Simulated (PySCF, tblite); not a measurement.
# CH₁₁Ge₃N: geometry, infrared bands and NMR shifts

Wanted: the infrared bands and NMR shifts of CH₁₁Ge₃N (`[CH3][Ge@H]([GeH3])[NH][GeH3]`), by calculation.

Computed with tblite 0.8.0 and PySCF 2.14.0, with density-fitted response routines of our own, on a single molecule in the gas phase. Atoms are numbered from 0 throughout.

**1. The starting structure**

16 atoms, charge 0, multiplicity 1; geometry from: force field or distance geometry start.

Bonds of the start (Å): C0–Ge1 1.96, Ge1–Ge2 2.39, Ge1–N3 1.86, N3–Ge4 1.85, C0–H5 1.11, C0–H6 1.11, C0–H7 1.11, Ge1–H8 1.54, Ge2–H9 1.54, Ge2–H10 1.54, Ge2–H11 1.56, N3–H12 1.06, Ge4–H13 1.54, Ge4–H14 1.55, Ge4–H15 1.55.

**2. Optimising the geometry with GFN2-xTB**

The job: settings as JSON, then the geometry in Å.

```
{"job": {"kind": "relax", "xc": "GFN2-xTB", "basis": "xTB"}, "charge": 0, "multiplicity": 1}
C      1.465200    -1.948900     0.249900
Ge     0.217000    -0.519400    -0.238900
Ge     1.477500     1.472000    -0.647700
N     -0.969900    -0.235700     1.170700
Ge    -2.342200     0.840600     0.539700
H      0.883000    -2.878900     0.443500
H      2.169000    -2.110300    -0.587200
H      2.023100    -1.650600     1.167200
H     -0.549000    -0.940200    -1.505000
H      2.516200     1.198700    -1.750800
H      2.182300     1.914100     0.648900
H      0.503300     2.593700    -1.119100
H     -1.404400    -1.168200     1.406900
H     -3.425300     0.996800     1.621800
H     -2.974200     0.203500    -0.725700
H     -1.779300     2.241700     0.186800
```

Started as:

```sh
> OMP_NUM_THREADS=1 python probes_run.py task.json out
```

This one command runs all jobs of the session in turn.

What it wrote:

```text
step      E/eV     max force
  0    -447.21081    1.465
  1    -447.30931    0.728
  2    -447.38439    1.054
  3    -447.42992    0.656
  4    -447.45645    0.314
  5    -447.46895    0.294
  6    -447.48150    0.378
  7    -447.49443    0.348
  8    -447.51018    0.377
  9    -447.52432    0.299
 10    -447.53332    0.264
 11    -447.53856    0.208
 12    -447.54345    0.248
 13    -447.54829    0.246
 14    -447.55209    0.175
 15    -447.55478    0.140
 16    -447.55692    0.157
 17    -447.55900    0.219
 18    -447.56159    0.217
 19    -447.56456    0.133
 20    -447.56722    0.115
 21    -447.56947    0.145
 22    -447.57162    0.186
 23    -447.57350    0.160
 24    -447.57533    0.104
 25    -447.57739    0.115
 26    -447.57943    0.134
 27    -447.58111    0.123
 28    -447.58231    0.083
 29    -447.58326    0.090
 30    -447.58436    0.113
 31    -447.58585    0.135
 32    -447.58755    0.112
 33    -447.58899    0.099
 34    -447.58980    0.068
 35    -447.59037    0.072
 36    -447.59112    0.086
 37    -447.59200    0.094
 38    -447.59274    0.074
 39    -447.59316    0.044
 40    -447.59340    0.047
 41    -447.59365    0.041
 42    -447.59400    0.053
 43    -447.59447    0.062
 44    -447.59499    0.063
 45    -447.59538    0.058
 46    -447.59565    0.050
 47    -447.59587    0.039
 48    -447.59609    0.039
 49    -447.59635    0.044
 50    -447.59663    0.041
 51    -447.59688    0.036
 52    -447.59710    0.034
 53    -447.59728    0.033
 54    -447.59742    0.034
 55    -447.59753    0.029
 56    -447.59762    0.024
 57    -447.59775    0.030
 58    -447.59796    0.043
 59    -447.59821    0.048
 60    -447.59841    0.033
 61    -447.59850    0.022
 62    -447.59856    0.019
 63    -447.59864    0.022
 64    -447.59876    0.034
 65    -447.59896    0.037
 66    -447.59918    0.041
 67    -447.59941    0.047
 68    -447.59966    0.042
 69    -447.59996    0.048
 70    -447.60034    0.053
 71    -447.60070    0.037
 72    -447.60097    0.036
 73    -447.60118    0.037
 74    -447.60145    0.043
 75    -447.60184    0.058
 76    -447.60232    0.058
 77    -447.60273    0.045
 78    -447.60301    0.033
 79    -447.60320    0.030
 80    -447.60340    0.035
 81    -447.60371    0.062
 82    -447.60405    0.042
 83    -447.60436    0.112
 84    -447.60470    0.047
 85    -447.60494    0.036
 86    -447.60499    0.034
 87    -447.60512    0.028
 88    -447.60537    0.036
 89    -447.60573    0.042
 90    -447.60633    0.052
 91    -447.60677    0.060
 92    -447.60726    0.042
 93    -447.60767    0.076
 94    -447.60808    0.060
 95    -447.60857    0.072
 96    -447.60958    0.060
 97    -447.60990    0.041
 98    -447.61024    0.037
 99    -447.61044    0.037
100    -447.61080    0.051
101    -447.61107    0.052
102    -447.61126    0.038
103    -447.61138    0.027
104    -447.61148    0.023
105    -447.61160    0.034
106    -447.61175    0.043
107    -447.61190    0.039
108    -447.61203    0.029
109    -447.61213    0.027
110    -447.61224    0.026
111    -447.61236    0.023
112    -447.61247    0.024
113    -447.61255    0.024
114    -447.61262    0.022
115    -447.61268    0.019
116    -447.61274    0.019
117    -447.61282    0.024
118    -447.61293    0.029
119    -447.61308    0.030
120    -447.61328    0.039
121    -447.61352    0.044
122    -447.61377    0.035
123    -447.61399    0.038
124    -447.61416    0.037
125    -447.61435    0.044
126    -447.61466    0.069
127    -447.61512    0.084
128    -447.61562    0.069
129    -447.61602    0.042
130    -447.61620    0.030
131    -447.61626    0.022
132    -447.61630    0.025
133    -447.61636    0.014
134    -447.61644    0.015
135    -447.61648    0.015
136    -447.61653    0.017
137    -447.61656    0.014
138    -447.61659    0.013
139    -447.61662    0.010
140    -447.61663    0.009
```

The steps of the relaxation: (not every step is listed)

```csv
step,energy from step 0 (eV),largest force (eV/Å)
0,0.0000,1.4647
1,-0.0985,0.7283
2,-0.1736,1.0539
3,-0.2191,0.6561
4,-0.2456,0.3144
5,-0.2581,0.2937
6,-0.2707,0.3777
7,-0.2836,0.3481
8,-0.2994,0.3771
20,-0.3564,0.1150
32,-0.3767,0.1119
44,-0.3842,0.0631
56,-0.3868,0.0239
68,-0.3888,0.0417
80,-0.3926,0.0348
92,-0.3965,0.0423
104,-0.4007,0.0232
116,-0.4019,0.0193
128,-0.4048,0.0686
135,-0.4057,0.0145
136,-0.4057,0.0169
137,-0.4058,0.0140
138,-0.4058,0.0132
139,-0.4058,0.0100
140,-0.4058,0.0086
```

Close pairs (by a distance rule), those that changed most:

```csv
bond,before (Å),after (Å),change (Å)
Ge2–H11,1.559,1.501,-0.057
Ge4–H15,1.551,1.495,-0.056
N3–H12,1.056,1.010,-0.046
N3–Ge4,1.855,1.809,-0.046
Ge4–H14,1.551,1.507,-0.045
Ge4–H13,1.539,1.497,-0.042
Ge2–H10,1.541,1.500,-0.040
Ge2–H9,1.540,1.502,-0.037
```

The final coordinates are the input of the step that follows.

**3. Infrared spectrum with GFN2-xTB**

The job: settings as JSON, then the geometry in Å.

```
{"job": {"kind": "ir", "xc": "GFN2-xTB", "basis": "xTB"}, "charge": 0, "multiplicity": 1}
C      1.468934    -2.028594     0.355337
Ge     0.309668    -0.643783    -0.449623
Ge     1.315935     1.494705    -0.769880
N     -1.100830    -0.416341     0.709947
Ge    -2.301236     0.936252     0.675893
H      0.939762    -2.973460     0.452546
H      2.350808    -2.196467    -0.257014
H      1.795375    -1.716882     1.344736
H     -0.233384    -1.186066    -1.779504
H      2.679356     1.402112    -1.394018
H      1.532442     2.270134     0.496150
H      0.552372     2.419465    -1.672882
H     -1.464294    -1.280495     1.084515
H     -3.094799     0.832940     1.941548
H     -3.237610     0.885760    -0.503422
H     -1.520096     2.209664     0.626644
```

What it wrote:

```text
mode    cm-1     km/mol
  1      22.8      0.30
  2      63.6      0.52
  3      72.0      0.09
  4     105.8      1.44
  5     108.2      0.58
  6     113.7      0.84
  7     148.9      2.81
  8     157.3      2.77
  9     254.1      1.33
 10     350.7     86.08
 11     381.4     41.44
 12     398.9     31.50
 13     463.5     11.00
 14     545.6     76.11
 15     566.9     61.91
 16     586.8     54.14
 17     612.1    153.07
 18     627.2    574.52
 19     707.9    329.31
 20     753.6    537.02
 21     783.7     15.19
 22     790.9    258.06
 23     820.7     73.10
 24     823.2    121.06
 25     843.3    187.24
 26     864.9    134.60
 27     870.5    121.49
 28    1094.3     93.31
 29    1318.5      5.27
 30    1455.8      0.98
 31    1459.9      0.22
 32    1732.7    518.94
 33    1917.8    185.86
 34    1919.6    239.92
 35    2001.1    211.66
 36    2012.6    637.61
 37    2020.5    781.74
 38    2056.2    418.90
 39    3006.6     13.20
 40    3007.0     31.16
 41    3017.3     22.95
 42    3410.8      5.63
```

Which atoms move in the most intense modes:

```csv
cm⁻¹,km/mol,atoms
627,574.5,"H8 47 %, H15 16 %, N3 13 %"
708,329.3,"N3 42 %, H8 11 %"
754,537.0,"H5 26 %, N3 13 %, H6 11 %"
791,258.1,"H13 29 %, H15 29 %, N3 12 %"
1733,518.9,H8 98 %
2013,637.6,"H9 54 %, H11 40 %"
2020,781.7,"H10 62 %, H11 23 %"
2056,418.9,"H15 61 %, H13 35 %"
```

**4. NMR shieldings: PBE0/pcSseg-1**

The job, as its differences from that of step 3:

```diff
@@ -1,2 +1,2 @@
-{"job": {"kind": "ir", "xc": "GFN2-xTB", "basis": "xTB"}, "charge": 0, "multiplicity": 1}
+{"job": {"kind": "nmr", "xc": "PBE0", "basis": "pcSseg-1"}, "charge": 0, "multiplicity": 1}
 C      1.468934    -2.028594     0.355337
```

With the program's defaults for keys left out, this is: GIAO PBE0/pcSseg-1 NMR shielding, non-relativistic, gas phase.

What it wrote:

```text
coarse grid: 59744 points
cycle   1  E = -6328.7605360455  dE = -1.813e+00  |g| = 1.509e+00  |ddm| = 3.824e+00
cycle   2  E = -6328.6291890962  dE =  1.313e-01  |g| = 1.610e+00  |ddm| = 1.524e+00
cycle   3  E = -6328.9045177410  dE = -2.753e-01  |g| = 2.769e-01  |ddm| = 1.130e+00
cycle   4  E = -6328.9192732678  dE = -1.476e-02  |g| = 1.039e-01  |ddm| = 2.920e-01
cycle   5  E = -6328.9211695576  dE = -1.896e-03  |g| = 1.317e-02  |ddm| = 9.091e-02
cycle   6  E = -6328.9212129546  dE = -4.340e-05  |g| = 3.866e-03  |ddm| = 1.634e-02
cycle   7  E = -6328.9212164418  dE = -3.487e-06  |g| = 9.327e-04  |ddm| = 3.441e-03
final grid: 120408 points
cycle   8  E = -6328.9211879813  dE = -8.812e-08  |g| = 1.024e-03  |ddm| = 2.647e-03
cycle   9  E = -6328.9211879026  dE =  7.868e-08  |g| = 1.246e-03  |ddm| = 1.806e-03
cycle  10  E = -6328.9211882047  dE = -3.021e-07  |g| = 1.206e-04  |ddm| = 9.275e-04
cycle  11  E = -6328.9211882079  dE = -3.179e-09  |g| = 3.450e-05  |ddm| = 1.347e-04
cycle  12  E = -6328.9211882082  dE = -2.483e-10  |g| = 4.215e-06  |ddm| = 3.147e-05
converged SCF energy = -6328.9211882082

GIAO shielding tensors (ppm)
atom      isotropic    diamagn.    paramagn.     s11        s22        s33       span
  0 C      184.760     251.617     -66.857    171.817    187.212    195.252     23.435
  1 Ge    1366.070    2756.307   -1390.237   1263.982   1318.174   1516.052    252.070
  2 Ge    1690.401    2756.367   -1065.966   1653.846   1693.767   1723.591     69.744
  3 N      274.739     329.265     -54.526    242.984    262.990    318.245     75.261
  4 Ge    1469.974    2756.070   -1286.096   1332.118   1418.271   1659.533    327.415
  5 H       30.987      29.997       0.991     25.717     28.150     39.095     13.378
  6 H       31.340      29.534       1.806     25.660     28.339     40.020     14.360
  7 H       31.049      30.922       0.126     26.173     28.741     38.232     12.059
  8 H       26.155      29.961      -3.806     19.578     21.116     37.772     18.194
  9 H       28.637      29.299      -0.662     21.535     22.898     41.477     19.942
 10 H       28.394      29.782      -1.388     21.613     23.381     40.189     18.576
 11 H       28.250      29.596      -1.346     21.106     23.407     40.236     19.130
 12 H       32.955      34.286      -1.332     20.469     31.503     46.892     26.423
 13 H       27.240      28.767      -1.527     19.917     22.272     39.531     19.614
 14 H       27.077      28.973      -1.896     19.946     22.169     39.117     19.171
 15 H       27.449      30.142      -2.693     19.351     26.008     36.989     17.637
```

Wall time 44 s (1 thread of Arm Neoverse V2, shared host); peak memory 1.1 GiB.

Shifts follow as δ = σ(reference) − σ, with reference shieldings (ppm) from runs at the same level and on the same kind of geometry: ¹H TMS 31.72, ¹³C TMS 186.9, ¹⁵N NH3 267.7, ⁷³Ge GeMe4 1331. The references are single molecules in the gas phase, so shifts against H2O, NH3, PH3, H3PO4 or CFCl3 are not on the usual liquid scales and can be off by tens of ppm. Atoms listed in one row are averaged.

```csv
atoms,environment,σ (ppm),δ (ppm)
C0,methyl carbon bonded to Ge,184.8,2.2
H8,"hydrogen on a germanium bonded to C, Ge, N",26.16,5.56
"H13, H14, H15",hydrogen on a germanium bonded to N,27.26,4.46
"H9, H10, H11",hydrogen on a germanium bonded to Ge,28.43,3.29
"H5, H6, H7",hydrogen on a methyl carbon bonded to Ge,31.13,0.59
H12,hydrogen on a nitrogen bonded to 2 Ge,32.95,-1.24
Ge1,"germanium bonded to C, Ge, N, H",1366,-35
Ge4,"germanium bonded to N, 3 H",1470,-139
Ge2,"germanium bonded to Ge, 3 H",1690,-359
N3,"nitrogen bonded to 2 Ge, H",274.7,-7.0
```

Charges from the same density, by scheme (e):

```csv
atoms,Mulliken,IAO,Hirshfeld,ESP fit
C0,-0.55,-0.67,-0.20,-0.69
Ge1,0.56,0.67,0.33,0.66
Ge2,-0.04,0.17,0.19,-0.04
N3,-0.95,-0.87,-0.35,-0.82
Ge4,0.45,0.63,0.34,0.38
```

Mayer bond orders: C0–Ge1 1.01, Ge1–Ge2 0.92, Ge1–N3 0.82, N3–Ge4 0.90.

**5. What came out**

```
                                                              quantity                              value
                             strongest single infrared mode (GFN2-xTB)              2020 cm⁻¹, 782 km/mol
                                          zero-point energy (GFN2-xTB)                      63.3 kcal/mol
                                ¹³C shifts against TMS (PBE0/pcSseg-1)                            2.2 ppm
¹H shifts against TMS (PBE0/pcSseg-1, means over atoms taken as alike)  5.56, 4.46, 3.29, 0.59, -1.24 ppm
                             ⁷³Ge shifts against GeMe4 (PBE0/pcSseg-1)                -35, -139, -359 ppm
                                ¹⁵N shifts against NH3 (PBE0/pcSseg-1)                           -7.0 ppm
```

What this shows: The optimisation took 140 steps and gained 0.406 eV; among the close pairs (by a distance rule), Ge2–H11 changed most, from 1.559 to 1.501 Å. No mode is imaginary among the 42: a minimum at this level. The strongest single mode, at 2020 cm⁻¹, moves mainly H10. Unscaled tight-binding wavenumbers are off by several per cent, some by more. Its intensities can rank the bands wrongly. At PBE0/pcSseg-1: The widest tensor belongs to Ge4: span 327 ppm, with a paramagnetic part of -1286 ppm. Spin-orbit coupling is left out, which matters for shieldings and couplings at and beside the heavy atoms.
